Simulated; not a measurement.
# MoW: one candidate of a structure search

Aim: relax a trial structure of MoW and see where it ends.

Computed with an electronic-structure code (DFT PBE, scalar-relativistic, plane waves, PAW, unless a step's input says otherwise).

### 1 The system as given

The structure is cubic, space group Pm-3m (No. 221). Conventional cell: a = 3.281 Å, b = 3.281 Å, c = 3.281 Å, α = 90.00°, β = 90.00°, γ = 90.00°. Mo (site symmetry m-3m) has 8 W at 2.84 Å as nearest neighbours. W (site symmetry m-3m) has 8 Mo at 2.84 Å as nearest neighbours.

As a file:

```
Mo W
1.0
     3.28096    0.00000    0.00000
     0.00000    3.28096    0.00000
     0.00000    0.00000    3.28096
Mo W
1 1
Direct
  0.50000 0.50000 0.50000
  0.00000 0.00000 0.00000
```

The start is an ordering of an alloy on its end members' structure types: elements ordered on the sites of the Fe type, Mo/W on Fe (Pm-3m, No. 221).

### 2 The guess as it stands, on a coarse mesh

File input.yaml:

```yaml
crystal:
  lattice:
    - [3.28095707, 0.0, 0.0]
    - [0.0, 3.28095707, 0.0]
    - [0.0, 0.0, 3.28095707]
  atoms:
    - { symbol: Mo, position: [0.5, 0.5, 0.5] }
    - { symbol: W, position: [0.0, 0.0, 0.0] }
basis:
  ecutwfc: 420
kpoints:
  mp_grid: { grid: [6, 6, 6] }
hamiltonian:
  xc: pbe
scf:
  occupations: { method: gaussian, width: 0.1 }
  lower_state_search: "off"
output:
  forces: true
  stress: true
  eigenvalues: true
```

On the command line:

```
$ dft run input.yaml --threads 1 --pin off --max-ram 2560MiB --backend cpu --events-out ev --progress --plain --runs-dir out
```

What it wrote, shortened:

```text
[...]
SCF converged after 6 iterations
Free energy (F): -15340.625064 eV
[...]
E sigma→0 (E₀):  -15340.622374 eV
Entropy (-TS):   -0.005379 eV (-2.690 meV/atom)
Fermi energy:    19.051980 eV
[...]
--- Forces (eV/Å), atoms counted from 1 ---
  atom   1  Mo     0.00000000     0.00000000    -0.00000000
  atom   2  W      0.00000000     0.00000000     0.00000000
[...]
--- Stress (GPa, compression-positive) ---
      -23.184762       0.000000       0.000000
        0.000000     -23.184762       0.000000
        0.000000       0.000000     -23.184762
  P = ⅓ Tr σ = -23.1848 GPa (-231.848 kbar)
--- Band table (eV; the first three rows and the last of 20) ---
  k-point 0: bands = ["-55.1470", "-41.9695", "-19.2872", "-19.2872", "-19.2872", "-15.9089", "-15.9089", "-15.9089", "11.1692", "14.3378", "14.3378", "18.0088", "18.0088", "18.0088", "20.8305", "20.8305", "22.9952", "22.9952"]
[...]
```

It took 0.54 s on 1 thread of Intel Xeon 6975P-C (Granite Rapids), shared host; peak memory 0.3 GiB.

Read-out: pressure -23.2 GPa, largest force 0.00 eV/Å, gap on this mesh none (metal). A guess like this is first relaxed loosely on the coarse mesh.

### 3 Coarse relaxation

Changes to input.yaml since step 2:

```diff
@@ -21 +21,6 @@
   eigenvalues: true
+relax:
+  adjacent_minimum: "off"
+  f_tol: 0.04
+  max_steps: 70
+  cell: { stress_tol: 0.4 }
```

On the command line:

```
$ dft run input.yaml --threads 1 --pin off --max-ram 2560MiB --backend cpu --events-out ev --progress --plain --runs-dir out
```

What it wrote:

```text
Warning: RAYON_NUM_THREADS=1 ignored (pool sized by the plan → 1); use --threads N
Engine: dft, x86_64-unknown-linux-gnu
Pseudopotentials: kind: paw
Pseudopotential: Mo, paw, valence charge 14, recommended cutoff 420 eV (normal), Mo.paw
Pseudopotential: W, paw, valence charge 14, recommended cutoff 420 eV (normal), W.paw
Functional definition: PBE
  parameter kappa = 0.804
  parameter beta = 0.06672455060314922
  exchange = pbe_x(kappa = kappa, mu = beta*pi^2/3)
  correlation = pbe_c(beta = beta)
Crystal: 2 atoms, lattice volume = 35.318 Å³
Basis set: ecut = 420 eV, 739 PW (Γ), exchange–correlation on 48×48×48 points (8 copies of the dense FFT grid, shifted against one another)
Bands: 18, of which v1, the nominal top of the filled ones, is band 14 counted from 1 (13 counted from 0)
Symmetry: 48 space group operations
Space group: Pm-3m (ITA 221), of the structure as read, at distance tolerance 3.3e-5 Å
k-points: 20 of 216
Non-local potential: Mo, projectors of the file, l = 0: 3, l = 1: 2, l = 2: 2, l = 3: 1
Non-local potential: W, projectors of the file, l = 0: 3, l = 1: 2, l = 2: 2, l = 3: 1
PAW form: soft (Blöchl's): semilocal exchange-correlation on the pseudo side does not see the compensation charge
PAW one-centre angular grid: Mo, 590 points (default); XC on 64 Gauss nodes
PAW one-centre angular grid: W, 590 points (default); XC on 64 Gauss nodes
Initial density: superposition of atomic densities (neutral atoms: chi_scale 0, normalization atom), corrected by the library's trained network
Initial wavefunctions: pseudopotential atomic-orbital guess
Functional: x = pbe(κ = 0.804, μ = 0.2195149727645171), c = pbe(β = 0.06672455060314922)
SCF iter   1: F=—  HF=-15340.624757 eV  |F-HF|=—  |Δ(HF+E_count)|=         —  Δρ=3.12e-3  dr2=5.95e-3  ethr=1.77e-3  ⟨swp⟩=4.9  Hψ=1542  notcnv=0
preconditioner: auto → none  [insulator: Δε(μ)=0.303 eV  Ē_g=4.502 eV  σ=0.100 eV  W_gap=0.73  n_scr=6 (ndim 8)  ℏωp=21.6 eV  f_vac=0.000  D(μ)=1.08/eV (n_scr^D=6)  ε∞_Penn≈24.1]
SCF iter   2: F=—  HF=-15340.625050 eV  |F-HF|=—  |Δ(HF+E_count)|=   2.94e-4  Δρ=1.31e-3  dr2=7.49e-4  ethr=2.12e-5  ⟨swp⟩=1.6  Hψ=591  notcnv=0
SCF iter   3: F=—  HF=-15340.625063 eV  |F-HF|=—  |Δ(HF+E_count)|=   1.29e-5  Δρ=1.85e-4  dr2=4.40e-6  ethr=2.68e-6  ⟨swp⟩=1.8  Hψ=378  notcnv=0
SCF iter   4: F=—  HF=-15340.625064 eV  |F-HF|=—  |Δ(HF+E_count)|=   4.26e-7  Δρ=5.70e-5  dr2=4.21e-7  ethr=1.57e-8  ⟨swp⟩=2.0  Hψ=621  notcnv=0
iter 5 did not close the SCF: its close was put off for the readings that it lacked (scf_convergence_deferred on its scf_iter line)
SCF iter   5: F=-15340.625064 eV  HF=-15340.625064 eV  |F-HF|=1.04e-8  |Δ(HF+E_count)|=   1.62e-7  Δρ=7.23e-6  dr2=1.82e-8  ethr=1.50e-9  ⟨swp⟩=3.0  Hψ=640  notcnv=0
SCF iter   6: F=-15340.625064 eV  HF=-15340.625064 eV  |F-HF|=2.18e-11  |Δ(HF+E_count)|=  1.16e-10  Δρ=6.02e-7  dr2=2.56e-11  ethr=6.49e-11  ⟨swp⟩=2.4  Hψ=1116  notcnv=0
SCF 1 converged in 6 iterations: F = -15340.625064 eV  dr2 = 2.56e-11
relax step   1: F+E_penalty+E_count = -15340.62506388 eV  Δ(F+E_penalty+E_count) = +0.000e0 eV  max|allowed force component| = 2.590e-29 eV/Å  Δτ_max = 0.0000 Å  P = -23.185 GPa  Ω = 35.318 Å³  (6 SCF iters, dr2 threshold 1.00e-7 eV, accepted)
Crystal: 2 atoms, lattice volume = 30.401 Å³
Basis set: ecut = 420 eV, 619 PW (Γ), exchange–correlation on 48×48×48 points (8 copies of the dense FFT grid, shifted against one another)
Initial density: handed on by an earlier stage of this run
Initial wavefunctions: those handed on with the density
iter 1 solved again at ethr=2.70e-4 eV; its pass at ethr=3.10e-3 eV (dr2=7.57e-2 eV) is discarded
SCF iter   1: F=—  HF=-15340.839611 eV  |F-HF|=—  |Δ(HF+E_count)|=         —  Δρ=1.23e-2  dr2=7.67e-2  ethr=2.70e-4  ⟨swp⟩=1.0  Hψ=2092  notcnv=0
preconditioner: auto → none  [insulator: Δε(μ)=0.244 eV  Ē_g=5.338 eV  σ=0.100 eV  W_gap=0.56  n_scr=6 (ndim 8)  ℏωp=23.3 eV  f_vac=0.000  D(μ)=0.83/eV (n_scr^D=6)  ε∞_Penn≈20.1]
SCF iter   2: F=—  HF=-15340.834379 eV  |F-HF|=—  |Δ(HF+E_count)|=   5.23e-3  Δρ=5.51e-3  dr2=1.34e-2  ethr=2.70e-4  ⟨swp⟩=1.2  Hψ=364  notcnv=0
SCF iter   3: F=—  HF=-15340.833634 eV  |F-HF|=—  |Δ(HF+E_count)|=   7.45e-4  Δρ=5.31e-4  dr2=7.12e-5  ethr=4.78e-5  ⟨swp⟩=1.6  Hψ=373  notcnv=0
SCF iter   4: F=—  HF=-15340.833650 eV  |F-HF|=—  |Δ(HF+E_count)|=   1.66e-5  Δρ=7.24e-5  dr2=6.12e-7  ethr=2.54e-7  ⟨swp⟩=2.2  Hψ=508  notcnv=0
iter 5 did not close the SCF: its close was put off for the readings that it lacked (scf_convergence_deferred on its scf_iter line)
SCF iter   5: F=-15340.833651 eV  HF=-15340.833651 eV  |F-HF|=1.44e-8  |Δ(HF+E_count)|=   3.78e-7  Δρ=1.07e-5  dr2=2.09e-8  ethr=2.19e-9  ⟨swp⟩=2.2  Hψ=540  notcnv=0
SCF iter   6: F=-15340.833651 eV  HF=-15340.833651 eV  |F-HF|=3.66e-10  |Δ(HF+E_count)|=   3.98e-9  Δρ=1.77e-6  dr2=6.20e-10  ethr=7.45e-11  ⟨swp⟩=2.0  Hψ=1165  notcnv=0
SCF 2 converged in 6 iterations: F = -15340.833651 eV  dr2 = 6.20e-10
relax step   2: F+E_penalty+E_count = -15340.83365062 eV  Δ(F+E_penalty+E_count) = -2.086e-1 eV  max|allowed force component| = 1.216e-29 eV/Å  Δτ_max = 0.0000 Å  P = +14.837 GPa  Ω = 30.401 Å³  energy of the carried Pulay correction = +1.574e-3 eV  (6 SCF iters, dr2 threshold 2.00e-7 eV, accepted)
Crystal: 2 atoms, lattice volume = 32.147 Å³
iter 1 solved again at ethr=4.82e-5 eV; its pass at ethr=3.10e-3 eV (dr2=1.35e-2 eV) is discarded
SCF iter   1: F=—  HF=-15340.897790 eV  |F-HF|=—  |Δ(HF+E_count)|=         —  Δρ=4.87e-3  dr2=1.35e-2  ethr=4.82e-5  ⟨swp⟩=1.0  Hψ=2035  notcnv=0
preconditioner: auto → none  [insulator: Δε(μ)=0.188 eV  Ē_g=5.016 eV  σ=0.100 eV  W_gap=0.51  n_scr=6 (ndim 8)  ℏωp=22.7 eV  f_vac=0.000  D(μ)=0.74/eV (n_scr^D=6)  ε∞_Penn≈21.5]
SCF iter   2: F=—  HF=-15340.896914 eV  |F-HF|=—  |Δ(HF+E_count)|=   8.75e-4  Δρ=2.15e-3  dr2=2.33e-3  ethr=4.82e-5  ⟨swp⟩=1.1  Hψ=363  notcnv=0
SCF iter   3: F=—  HF=-15340.896802 eV  |F-HF|=—  |Δ(HF+E_count)|=   1.12e-4  Δρ=2.06e-4  dr2=9.14e-6  ethr=8.31e-6  ⟨swp⟩=1.6  Hψ=375  notcnv=0
SCF iter   4: F=—  HF=-15340.896805 eV  |F-HF|=—  |Δ(HF+E_count)|=   2.60e-6  Δρ=3.05e-5  dr2=2.58e-7  ethr=3.26e-8  ⟨swp⟩=2.0  Hψ=525  notcnv=0
iter 5 did not close the SCF: its close was put off for the readings that it lacked (scf_convergence_deferred on its scf_iter line)
SCF iter   5: F=-15340.896805 eV  HF=-15340.896805 eV  |F-HF|=3.63e-9  |Δ(HF+E_count)|=   1.04e-8  Δρ=4.00e-6  dr2=4.39e-9  ethr=9.22e-10  ⟨swp⟩=2.5  Hψ=588  notcnv=0
SCF iter   6: F=-15340.896805 eV  HF=-15340.896805 eV  |F-HF|=5.28e-11  |Δ(HF+E_count)|=   1.86e-9  Δρ=5.71e-7  dr2=9.13e-11  ethr=1.57e-11  ⟨swp⟩=1.1  Hψ=1071  notcnv=0
SCF 3 converged in 6 iterations: F = -15340.896805 eV  dr2 = 9.13e-11
relax step   3: F+E_penalty+E_count = -15340.89680503 eV  Δ(F+E_penalty+E_count) = -6.315e-2 eV  max|allowed force component| = 3.879e-30 eV/Å  Δτ_max = 0.0000 Å  P = -2.347 GPa  Ω = 32.147 Å³  energy of the carried Pulay correction = +9.887e-4 eV  (6 SCF iters, dr2 threshold 2.00e-7 eV, accepted)
Crystal: 2 atoms, lattice volume = 31.881 Å³
iter 1 solved again at ethr=1.20e-6 eV; its pass at ethr=3.10e-3 eV (dr2=3.35e-4 eV) is discarded
SCF iter   1: F=—  HF=-15340.898904 eV  |F-HF|=—  |Δ(HF+E_count)|=         —  Δρ=7.28e-4  dr2=2.96e-4  ethr=1.20e-6  ⟨swp⟩=2.0  Hψ=1943  notcnv=0
preconditioner: auto → none  [insulator: Δε(μ)=0.183 eV  Ē_g=5.061 eV  σ=0.100 eV  W_gap=0.51  n_scr=6 (ndim 8)  ℏωp=22.8 eV  f_vac=0.000  D(μ)=0.73/eV (n_scr^D=6)  ε∞_Penn≈21.3]
SCF iter   2: F=—  HF=-15340.898886 eV  |F-HF|=—  |Δ(HF+E_count)|=   1.83e-5  Δρ=3.14e-4  dr2=4.65e-5  ethr=1.06e-6  ⟨swp⟩=1.4  Hψ=368  notcnv=0
SCF iter   3: F=—  HF=-15340.898885 eV  |F-HF|=—  |Δ(HF+E_count)|=   1.21e-6  Δρ=4.59e-5  dr2=9.61e-7  ethr=1.66e-7  ⟨swp⟩=1.4  Hψ=369  notcnv=0
iter 4 did not close the SCF: its close was put off for the readings that it lacked (scf_convergence_deferred on its scf_iter line)
SCF iter   4: F=-15340.898885 eV  HF=-15340.898885 eV  |F-HF|=7.16e-9  |Δ(HF+E_count)|=   8.55e-8  Δρ=8.73e-6  dr2=1.62e-8  ethr=3.43e-9  ⟨swp⟩=2.7  Hψ=548  notcnv=0
iter 5 did not close the SCF: its close was put off for the readings that it lacked (scf_convergence_deferred on its scf_iter line)
SCF iter   5: F=-15340.898885 eV  HF=-15340.898885 eV  |F-HF|=3.20e-10  |Δ(HF+E_count)|=  3.64e-10  Δρ=2.20e-6  dr2=8.55e-10  ethr=5.80e-11  ⟨swp⟩=2.0  Hψ=515  notcnv=0
SCF iter   6: F=-15340.898885 eV  HF=-15340.898885 eV  |F-HF|=2.18e-11  |Δ(HF+E_count)|=  1.15e-10  Δρ=4.34e-7  dr2=4.50e-11  ethr=3.05e-12  ⟨swp⟩=1.0  Hψ=951  notcnv=0
SCF 4 converged in 6 iterations: F = -15340.898885 eV  dr2 = 4.50e-11
relax step   4: F+E_penalty+E_count = -15340.89888482 eV  Δ(F+E_penalty+E_count) = -2.080e-3 eV  max|allowed force component| = 3.879e-30 eV/Å  Δτ_max = 0.0000 Å  P = -0.029 GPa  Ω = 31.881 Å³  energy of the carried Pulay correction = +1.076e-3 eV  (6 SCF iters, dr2 threshold 2.00e-7 eV, accepted)
Initial wavefunctions: pseudopotential atomic-orbital guess (no wavefunctions were taken with the density)
iter 1 solved again at ethr=2.24e-8 eV; its pass at ethr=3.10e-3 eV (dr2=6.27e-6 eV) is discarded
SCF iter   1: F=—  HF=-15340.897717 eV  |F-HF|=—  |Δ(HF+E_count)|=         —  Δρ=2.61e-4  dr2=3.00e-6  ethr=2.24e-8  ⟨swp⟩=3.4  Hψ=2658  notcnv=0
preconditioner: auto → none  [insulator: Δε(μ)=0.181 eV  Ē_g=5.061 eV  σ=0.100 eV  W_gap=0.51  n_scr=6 (ndim 8)  ℏωp=22.8 eV  f_vac=0.000  D(μ)=0.72/eV (n_scr^D=6)  ε∞_Penn≈21.3]
SCF iter   2: F=—  HF=-15340.897719 eV  |F-HF|=—  |Δ(HF+E_count)|=   2.45e-6  Δρ=1.27e-4  dr2=6.45e-7  ethr=1.07e-8  ⟨swp⟩=1.2  Hψ=400  notcnv=0
SCF iter   3: F=—  HF=-15340.897720 eV  |F-HF|=—  |Δ(HF+E_count)|=   4.02e-7  Δρ=9.16e-6  dr2=9.53e-9  ethr=2.30e-9  ⟨swp⟩=2.3  Hψ=615  notcnv=0
iter 4 did not close the SCF: its close was put off for the readings that it lacked (scf_convergence_deferred on its scf_iter line)
SCF iter   4: F=-15340.897720 eV  HF=-15340.897720 eV  |F-HF|=8.19e-11  |Δ(HF+E_count)|=   3.16e-9  Δρ=2.61e-6  dr2=6.25e-10  ethr=3.40e-11  ⟨swp⟩=2.1  Hψ=569  notcnv=0
iter 5 did not close the SCF: its close was put off for the readings that it lacked (scf_convergence_deferred on its scf_iter line)
SCF iter   5: F=-15340.897720 eV  HF=-15340.897720 eV  |F-HF|=1.09e-11  |Δ(HF+E_count)|=  2.07e-10  Δρ=5.75e-7  dr2=2.64e-11  ethr=2.23e-12  ⟨swp⟩=2.0  Hψ=506  notcnv=0
SCF iter   6: F=-15340.897720 eV  HF=-15340.897720 eV  |F-HF|=3.64e-12  |Δ(HF+E_count)|=  1.46e-11  Δρ=7.32e-8  dr2=5.20e-13  ethr=1.00e-12  ⟨swp⟩=2.0  Hψ=1031  notcnv=0
SCF 5 converged in 6 iterations: F = -15340.897720 eV  dr2 = 5.20e-13
relax step   5: F+E_penalty+E_count = -15340.89771972 eV  Δ(F+E_penalty+E_count) = +1.165e-3 eV  max|allowed force component| = 8.086e-30 eV/Å  Δτ_max = 0.0000 Å  P = -0.026 GPa  Ω = 31.881 Å³  stress off target by 2.56e-2 GPa  SCF on the basis re-selected at this cell (its energy is not comparable with the rows above)  (6 SCF iters)
basis re-selected at this cell: Δ(F+E_penalty+E_count) = +1.165e-3 eV, ΔP = +0.003 GPa vs the last step (what re-selecting the basis moved, of the pressure what is left beyond the Pulay correction that the steps carried, after the strain that the cell walked since its last selection, with what the two solves' SCF thresholds leave and, on support functions, any second-order correction that the steps lacked; it is no measure of the basis error at this ecutwfc). This SCF's stress stands 2.56e-2 GPa from its target on what of the cell is left free (relax.cell.stress_tol is 4.00e-1 GPa) and its largest allowed force component is 8.09e-30 eV/Å (relax.f_tol is 4.00e-2 eV/Å): within both
SCF converged after 6 iterations
Free energy (F): -15340.897720 eV
Harris-Foulkes:  -15340.897720 eV  (|F-HF|=3.64e-12)
Internal energy: -15340.894101 eV  (E = F + TS)
E sigma→0 (E₀):  -15340.895910 eV
Entropy (-TS):   -0.003619 eV (-1.810 meV/atom)
Fermi energy:    21.579486 eV
--- Per-component energies (eV) ---
  E_band       = -144.479290
  E_kinetic    = 889.924758
  E_local      = -1400.249507  (includes V_loc(G=0)·N_el)
  E_nonlocal   = 142.895836
  E_hartree    = 479.577292
  E_xc         = -450.294128
  E_vxc        = -467.643105  (∫ρ·V_xc dr)
  E_paw        = -11763.513521  (= ΣΔE_a)
  E_vpaw       = -268.561842  (= ΣTr[D̂ρ^β])
  E_aug_tail   = -0.000021  (compensation charges beyond the density's cutoff)
  E_ewald      = -3239.234811
  E_smearing   = -0.003619  (= −TS)
  E_closure    = -0.000000  (closes the sum)
  Σ components = -15340.897720   (vs F -15340.897720, Δ=0.00e0)
--- Forces (eV/Å), atoms counted from 1 ---
  atom   1  Mo    -0.00000000    -0.00000000     0.00000000
  atom   2  W     -0.00000000    -0.00000000    -0.00000000
  max |Σ_I F_I| component: 1.75e-29 eV/Å
--- Stress (GPa, compression-positive) ---
       -0.025586       0.000000       0.000000
        0.000000      -0.025586      -0.000000
        0.000000      -0.000000      -0.025586
  P = ⅓ Tr σ = -0.0256 GPa (-0.256 kbar)
--- Band table (eV; the first three rows and the last of 20) ---
  k-point 0: bands = ["-52.5423", "-39.4261", "-16.7444", "-16.7444", "-16.7444", "-13.3506", "-13.3506", "-13.3506", "13.1241", "16.0232", "16.0232", "20.2778", "20.2778", "20.2778", "23.4760", "23.4760", "26.0527", "26.0527"]
  k-point 1: bands = ["-52.5399", "-39.4223", "-16.7859", "-16.7276", "-16.7276", "-13.4338", "-13.3637", "-13.3637", "13.7440", "16.3569", "16.5213", "20.2420", "20.2420", "20.5604", "22.6359", "23.7757", "24.4256", "24.4256"]
  k-point 2: bands = ["-52.5352", "-39.4148", "-16.8674", "-16.6936", "-16.6936", "-13.5975", "-13.3903", "-13.3903", "15.3281", "17.3358", "17.4662", "20.3523", "20.3523", "20.7994", "21.3744", "22.3834", "22.3834", "24.1914"]
  k-point 19: bands = ["-52.5154", "-39.3710", "-16.8750", "-16.8750", "-16.8750", "-13.6284", "-13.6284", "-13.6284", "18.7291", "18.7291", "18.7291", "18.8829", "18.8829", "18.8829", "23.9599", "23.9599", "24.8120", "24.8120"]
--- Relaxed structure (4 steps of the walk, 4 accepted, 1 SCFs on fresh bases) ---
  F+E_penalty+E_count = -15340.89771972 eV   max|allowed force component| = 8.086e-30 eV/Å   (the final SCF, on the basis selected at the relaxed cell)
  cell:  # Å, volume = 31.8806 Å³
    - [3.170847502927259, 8.827178911774832e-35, 8.024708101613483e-34]
    - [8.827178911774832e-35, 3.170847502927259, 2.5679065925163143e-34]
    - [6.740754805355325e-34, 2.5679065925163143e-34, 3.170847502927259]
  atoms:
    - { symbol: Mo, position: [0.5, 0.5, 0.5] }
    - { symbol: W, position: [1.9566749409768077e-35, -1.5286522976384195e-35, -1.467506205732912e-35] }
```

Wall time 2.8 s (1 thread of Intel Xeon 6975P-C (Granite Rapids), shared host); peak memory 0.33 GiB.

Step by step:

```
step  energy from step 1 (eV/cell)  largest force component (eV/Å)  pressure (GPa)  volume (Å³)
   1                        0.0000                          0.0000          -23.18        35.32
   2                       -0.2086                          0.0000           14.84        30.40
   3                       -0.2717                          0.0000           -2.35        32.15
   4                       -0.2738                          0.0000           -0.03        31.88
   5                       -0.2727                          0.0000           -0.03        31.88
```

Step 1 is the start. Step 5 repeats the geometry before it on a plane-wave basis chosen anew for that cell, so its energy need not be comparable with the rows above.

|  | before | after | change |
| --- | --- | --- | --- |
| a (Å) | 3.281 | 3.171 | -3.4 % |
| b (Å) | 3.281 | 3.171 | -3.4 % |
| c (Å) | 3.281 | 3.171 | -3.4 % |
| volume (Å³/atom) | 17.66 | 15.94 | -9.7 % |
| shortest distance (Å) | 2.841 | 2.746 | -3.4 % |
| space group (0.01 Å) | Pm-3m | Pm-3m | same |

Forces and stress were held to the start's 48 operations: a distortion of lower symmetry was not tested.

### 4 Spin check on a coarse mesh

File input.yaml:

```yaml
crystal:
  lattice:
    - [3.1708475029, 0.0, 0.0]
    - [0.0, 3.1708475029, 0.0]
    - [0.0, 0.0, 3.1708475029]
  atoms:
    - { symbol: Mo, position: [0.5, 0.5, 0.5], spin: 1.0 }
    - { symbol: W, position: [0.0, 0.0, 0.0] }
basis:
  ecutwfc: 420
kpoints:
  mp_grid: { grid: [6, 6, 6] }
hamiltonian:
  xc: pbe
scf:
  occupations: { method: gaussian, width: 0.1 }
  lower_state_search: "off"
output:
  forces: true
  stress: true
  eigenvalues: true
  populations: true
magnetization:
  spin_polarized: true
```

On the command line:

```
$ dft run input.yaml --threads 1 --pin off --max-ram 2560MiB --backend cpu --events-out ev --progress --plain --runs-dir out
```

What it wrote, shortened:

```text
[...]
SCF converged after 15 iterations
Magnetization: -0.0000 μB (14.0000 up, 14.0000 down)
Absolute magnetization: 0.0000 μB (∫|ρ↑−ρ↓|, with the PAW one-centre terms)
Spin contamination: 0.0000 ħ² per cell (⟨S²⟩ above its minimum at these occupations)
Per-site moments (μB) at R_I (Å): [(6.331526315357165e-7, 1.132739226728114), (-5.214702782601908e-7, 1.132739226728114)]
Free energy (F): -15340.897720 eV
[...]
E sigma→0 (E₀):  -15340.895910 eV
Entropy (-TS):   -0.003619 eV (-1.810 meV/atom)
Fermi energy:    21.579487 eV
[...]
--- Forces (eV/Å), atoms counted from 1 ---
  atom   1  Mo     0.00000000    -0.00000000     0.00000000
  atom   2  W     -0.00000000     0.00000000     0.00000000
[...]
--- Stress (GPa, compression-positive) ---
       -0.025577       0.000000       0.000000
        0.000000      -0.025577       0.000000
        0.000000       0.000000      -0.025577
  P = ⅓ Tr σ = -0.0256 GPa (-0.256 kbar)
--- Band table (eV; the first three rows and the last of 40) ---
  k-point 0 ↑: bands = ["-52.5423", "-39.4261", "-16.7444", "-16.7444", "-16.7444", "-13.3506", "-13.3506", "-13.3506", "13.1241", "16.0232", "16.0232", "20.2778", "20.2778", "20.2778", "23.4760", "23.4760", "26.0527", "26.0527", "26.0527"]
[...]
--- Löwdin populations: 2 sites ---
  site symbol       q [e]    m [muB]
     0     Mo     14.0841     0.0000
     1      W     13.7027    -0.0000
  spilling = 0.007614 (of n_electrons = 28.000000)
```

Run time: 1.5 s. Hardware: 1 thread of Intel Xeon 6975P-C (Granite Rapids), shared host; peak memory 0.32 GiB.

Site by site:

| atom | Löwdin electrons |
| --- | --- |
| Mo1 | 14.08 |
| W2 | 13.70 |

The Löwdin counts miss 0.21 of the 28 electrons, which the atomic orbitals do not span, so they are no charges.

The same cell is solved with trial moments on Mo. The largest site moment that stays is 0.00 μB and the cell's total 0.00 μB. The workflow keeps spin only above 0.25 μB on a site, so the next run goes without spin.

(Continued in part 2 of 2.)
